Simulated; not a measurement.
# Sm2Si: one candidate of a structure search, part 2 of 2

Aim: relax a trial structure of Sm2Si and see where it ends.

DFT PBE, scalar-relativistic, plane waves, PAW; 4f electrons in the core of a trivalent norm-conserving potential. The steps go on from the part before.

**4. Full relaxation**

The end of the coarse run is made exact in the group found at a tolerance of 0.06 Å and reduced to its primitive cell.

Input file input.yaml:

```yaml
crystal:
  lattice:
    - [4.8123262544, 0.0, 0.0]
    - [0.0, 4.8123262544, 0.0]
    - [0.0, 0.0, 3.7458205522]
  atoms:
    - { symbol: Sm, position: [0.0, 0.5, 0.5] }
    - { symbol: Sm, position: [0.5, 0.0, 0.5] }
    - { symbol: Si, position: [0.0, 0.0, 0.0] }
basis:
  ecutwfc: 690
kpoints:
  mp_grid: { grid: [10, 10, 12] }
hamiltonian:
  xc: pbe
  pseudopotentials:
    kind: paw
    paw: { Sm: "pseudopotentials/pbe/nc/lanthanide_3plus/Sm.nc.paw" }
scf:
  occupations: { method: gaussian, width: 0.1 }
output:
  forces: true
  stress: true
  eigenvalues: true
relax:
  adjacent_minimum: "off"
  f_tol: 0.01
  max_steps: 80
  cell: { stress_tol: 0.05 }
```

Command:

```console
> dft run input.yaml --threads 1 --pin off --max-ram 2560MiB --backend cpu --events-out ev --progress --plain --runs-dir out
```

Output, shortened:

```text
Warning: RAYON_NUM_THREADS=1 ignored (pool sized by the plan → 1); use --threads N
Sm: read from a norm-conserving record beside PAW files; such a site has no one-centre terms, and under a hybrid no exact exchange with its core (scaled_semilocal), whatever hamiltonian.pseudopotentials.frozen_core_exchange says
[...]
Pseudopotentials: kind: paw
Pseudopotential: Sm, nc, valence charge 11, recommended cutoff 680.284656 eV (normal), <dir>
Pseudopotential: Si, paw, valence charge 4, recommended cutoff 420 eV (normal), Si.paw
Functional definition: PBE
[...]
Crystal: 3 atoms, lattice volume = 86.748 Å³
Basis set: ecut = 690 eV, 3533 PW (Γ), exchange–correlation on 90×90×72 points (8 copies of the dense FFT grid, shifted against one another)
Bands: 17, of which v1, the nominal top of the filled ones, is band 13 counted from 1 (12 counted from 0)
Symmetry: 16 space group operations
[...]
        0.035998       0.000000       0.000000
        0.000000       0.035998       0.000000
        0.000000       0.000000       0.003905
  P = ⅓ Tr σ = 0.0253 GPa (0.253 kbar)
--- Band table (eV; the first three rows and the last of 147) ---
  k-point 0: bands = ["-31.5894", "-31.4642", "-11.3373", "-11.3373", "-10.8310", "-10.6609", "-10.6396", "-10.6396", "1.3420", "7.1968", "8.7326", "8.8106", "9.4197", "9.4197", "9.6815", "11.4752", "11.4781"]
[...]
--- Relaxed structure (3 steps of the walk, 3 accepted, 1 SCFs on fresh bases) ---
  F+E_penalty+E_count = -2817.14679689 eV   max|allowed force component| = 6.311e-30 eV/Å   (the final SCF, on the basis selected at the relaxed cell)
  cell:  # Å, volume = 86.7006 Å³
    - [4.839114322605952, -5.234194529585915e-35, 0.0]
    - [-5.234194529585915e-35, 4.839114322605952, 0.0]
    - [0.0, 0.0, 3.7024603808079877]
  atoms:
    - { symbol: Sm, position: [-2.9207865471259155e-35, 0.5, 0.5] }
    - { symbol: Sm, position: [0.5, 1.3327228535726192e-35, 0.5] }
    - { symbol: Si, position: [-2.9051534344740373e-35, -6.65384357245567e-36, 0.0] }
```

Wall time 1.9 min (1 thread of Arm Neoverse V1, shared host); peak memory 0.63 GiB.

Relaxation path:

| step | E - E(step 1) (eV/cell) | largest force component (eV/Å) | pressure (GPa) | volume (Å³) |
| --- | --- | --- | --- | --- |
| 1 | 0.0000 | 0.0000 | 0.01 | 86.75 |
| 2 | -0.0019 | 0.0000 | -0.02 | 86.78 |
| 3 | -0.0022 | 0.0000 | 0.03 | 86.70 |
| 4 | -0.0022 | 0.0000 | 0.03 | 86.70 |

Step 1 is the start. Step 4 repeats the geometry before it on a plane-wave basis chosen anew for that cell, so its energy need not be comparable with the rows above.

|  | before | after | change |
| --- | --- | --- | --- |
| a (Å) | 4.812 | 4.839 | +0.6 % |
| b (Å) | 4.812 | 4.839 | +0.6 % |
| c (Å) | 3.746 | 3.702 | -1.2 % |
| volume (Å³/atom) | 28.92 | 28.90 | -0.1 % |
| shortest distance (Å) | 3.049 | 3.047 | -0.1 % |
| space group (0.01 Å) | P4/mmm | P4/mmm | same |

Forces and stress were held to the start's 16 operations: a distortion of lower symmetry was not tested.

**5. Changed: occupations.method tetrahedron, preconditioner local_kerker, ecutwfc left out, width left out**

Input file input.yaml:

```yaml
crystal:
  lattice:
    - [4.8391143226, 0.0, 0.0]
    - [0.0, 4.8391143226, 0.0]
    - [0.0, 0.0, 3.7024603808]
  atoms:
    - { symbol: Sm, position: [0.0, 0.5, 0.5] }
    - { symbol: Sm, position: [0.5, 0.0, 0.5] }
    - { symbol: Si, position: [0.0, 0.0, 0.0] }
kpoints:
  mp_grid: { grid: [10, 10, 12] }
hamiltonian:
  xc: pbe
  pseudopotentials:
    kind: paw
    paw: { Sm: "pseudopotentials/pbe/nc/lanthanide_3plus/Sm.nc.paw" }
scf:
  occupations: { method: tetrahedron }
  mixing: { preconditioner: local_kerker }
output:
  forces: true
  eigenvalues: true
  stress: true
```

Command:

```console
> dft run input.yaml --threads 1 --pin off --max-ram 2560MiB --backend cpu --events-out ev --progress --plain --runs-dir out
```

Output, shortened:

```text
Warning: output.forces, output.stress, relax.cell or npt_langevin: where a Kohn–Sham band that disperses or a degenerate level is filled in part under the method tetrahedron, the forces or the stress that this run publishes need not agree with its energy (scf.occupations.method in the [...]
Warning: RAYON_NUM_THREADS=1 ignored (pool sized by the plan → 1); use --threads N
Sm: read from a norm-conserving record beside PAW files; such a site has no one-centre terms, and under a hybrid no exact exchange with its core (scaled_semilocal), whatever hamiltonian.pseudopotentials.frozen_core_exchange says
[...]
[... 4 set-up lines as earlier in the session ...]
[...]
Crystal: 3 atoms, lattice volume = 86.701 Å³
Basis set: ecut = 680.284656 eV, 3475 PW (Γ), exchange–correlation on 90×90×64 points (8 copies of the dense FFT grid, shifted against one another)
[...]
SCF converged after 7 iterations
Stability not checked: this state was not tested for a lower state beside it, because cold or Methfessel-Paxton smearing, or corrected tetrahedra, fill the levels in a way that the test cannot read (fill_not_monotonic; see scf.lower_state_search)
Free energy (F): -2817.136954 eV
[...]
E sigma→0 (E₀):  -2817.136954 eV
Entropy (-TS):   0.000004 eV (0.001 meV/atom)
Fermi energy:    9.569738 eV
[...]
--- Forces (eV/Å), atoms counted from 1 ---
  atom   1  Sm     0.00000000     0.00000000     0.00000000
  atom   2  Sm     0.00000000     0.00000000     0.00000000
  atom   3  Si    -0.00000000     0.00000000     0.00000000
[...]
--- Stress (GPa, compression-positive) ---
        0.159710       0.000000       0.000000
        0.000000       0.159710       0.000000
        0.000000       0.000000      -0.197640
  P = ⅓ Tr σ = 0.0406 GPa (0.406 kbar)
--- Band table (eV; the first three rows and the last of 147) ---
  k-point 0: bands = ["-31.6006", "-31.4755", "-11.3469", "-11.3469", "-10.8416", "-10.6717", "-10.6504", "-10.6504", "1.3295", "7.2052", "8.7274", "8.8057", "9.4113", "9.4113", "9.6765", "11.4596", "11.4691"]
[...]
```

Run time: 29 s. Hardware: 1 thread of Arm Neoverse V1, shared host; peak memory 0.58 GiB.

```csv
run,ending,energy change,pressure (GPa),gap (eV),force (eV/Å),cycles,time
step 4,converged,0,0.0,0.00,0.00,-,1.9 min
variant,converged,+0.1 meV/atom (σ→0),0.0,0.00,0.00,7,29 s
```

Changing the smearing, mixing and cutoff leaves the energy as it was (+0.1 meV/atom).

**6. Summary of results**

What follows sums up all 2 parts. Changes of volume or cell count from the first structure of part 1.

```
                              quantity                                                                      value
symmetry at the end (tolerance 0.05 Å)                                               space group P4/mmm (No. 123)
                     conventional cell  a = 4.839 Å, b = 4.839 Å, c = 3.702 Å, α = 90.00°, β = 90.00°, γ = 90.00°
                                volume                                                              28.90 Å³/atom
              energy over the elements                                                              -0.29 eV/atom
                       gap on the mesh                                                               none (metal)
```

**Reading.** The space group P4/mmm (No. 123) is kept, and the volume per atom grows by 34.2 % from the first guess. A negative formation energy is needed for stability but isn't enough; other structures and compounds were not set against it here. No finished test with a distortion of lower symmetry is shown, so the end may be a saddle point. The runs treat Sm without spin-orbit coupling. The lanthanide's 4f electrons sit in the core of its potential, so it is trivalent by construction and shows no f bands or moments.

